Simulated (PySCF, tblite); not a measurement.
# C₄H₅AlBrF: geometry, infrared bands and NMR shifts

Aim: predict the infrared bands and NMR shifts of C₄H₅AlBrF (`F[C]1=C(Br)C[CH2][AlH]1`).

Computed with tblite 0.8.0 and PySCF 2.14.0, with density-fitted response routines of our own, on a single molecule in the gas phase. Atoms are numbered from 0 throughout.

### 1 The starting structure

12 atoms, charge 0, multiplicity 1; geometry from: force field or distance geometry start.

Bonds of the start (Å): F0–C1 1.36, C1–C2 1.34, C2–Br3 1.90, C2–C4 1.52, C4–C5 1.54, C5–Al6 1.98, Al6–C1 1.92, C4–H7 1.11, C4–H8 1.11, C5–H9 1.10, C5–H10 1.11, Al6–H11 1.59.

### 2 Optimising the geometry with GFN2-xTB

What the job is given:

```
{"job": {"kind": "relax", "xc": "GFN2-xTB", "basis": "xTB"}, "charge": 0, "multiplicity": 1}
F      2.082600     1.887100    -0.395000
C      1.039500     1.056100    -0.116100
C      1.208900    -0.263900     0.068600
Br     2.933400    -1.060400     0.013700
C     -0.020500    -1.089900     0.388400
C     -1.297700    -0.330700    -0.019200
Al    -0.802200     1.585100     0.004000
H      0.035000    -2.052600    -0.155600
H     -0.027700    -1.297000     1.474200
H     -1.593700    -0.600300    -1.048100
H     -2.129400    -0.551400     0.681500
H     -1.426900     2.717100    -0.922300
```

The run is started by

```bash
> OMP_NUM_THREADS=1 python probes_run.py task.json out
```

The driver reads the jobs from task.json and runs them one after another.

**Question.** This job is followed by: GFN2-xTB harmonic vibrations, gas phase; GIAO PBE0/pcSseg-1 NMR shielding, non-relativistic, gas phase. What will the session give for the following? strongest single infrared mode (GFN2-xTB); zero-point energy (GFN2-xTB); ¹³C shifts against TMS (PBE0/pcSseg-1); ¹H shifts against TMS (PBE0/pcSseg-1, means over atoms taken as alike); ¹⁹F shifts against CFCl3 (PBE0/pcSseg-1); ⁷⁹Br shifts against HBr (PBE0/pcSseg-1); ²⁷Al shifts against AlH4- (PBE0/pcSseg-1); surface potential, least and greatest.

The runs gave:

```
                                                              quantity                         value
                             strongest single infrared mode (GFN2-xTB)         1860 cm⁻¹, 455 km/mol
                                          zero-point energy (GFN2-xTB)                 45.8 kcal/mol
                                ¹³C shifts against TMS (PBE0/pcSseg-1)  189.8, 162.7, 39.9, 13.4 ppm
¹H shifts against TMS (PBE0/pcSseg-1, means over atoms taken as alike)          5.57, 2.97, 1.04 ppm
                              ¹⁹F shifts against CFCl3 (PBE0/pcSseg-1)                    -114.7 ppm
                               ⁷⁹Br shifts against HBr (PBE0/pcSseg-1)                       610 ppm
                             ²⁷Al shifts against AlH4- (PBE0/pcSseg-1)                     188.4 ppm
                                 surface potential, least and greatest            -1.12 V and 3.00 V
```

Over 80 steps the energy fell by 0.571 eV; of the close pairs, C1–Al6 changed most, 1.920 to 1.986 Å. No mode is imaginary among the 30: a minimum at this level. The strongest single mode, at 1860 cm⁻¹, moves mainly H11. GFN2-xTB is a fitted tight-binding method: band positions and strengths are rough. Its intensities can rank the bands wrongly. C2 stands next to heavy halogen, whose spin-orbit shielding this run leaves out, so the computed shift lies too far downfield, most of all for carbon beside Br or I. At PBE0/pcSseg-1: The widest tensor belongs to Br3: span 1327 ppm, with a paramagnetic part of -1108 ppm. At PBE0/pcSseg-1, counted by nearest atom on the grid, the HOMO lies on Br3 31 %; C1 28 %, the LUMO on Al6 47 %; H11 16 %. Spin-orbit coupling is left out, which matters for shieldings and couplings at and beside the heavy atoms.

Wall time with 12 atoms in the input: PBE0/pcSseg-1 NMR shielding in PySCF, 93 s, on one thread of Intel Xeon at 2.5 GHz. Time covers all that its run computed. The hosts were shared, so times are rough.
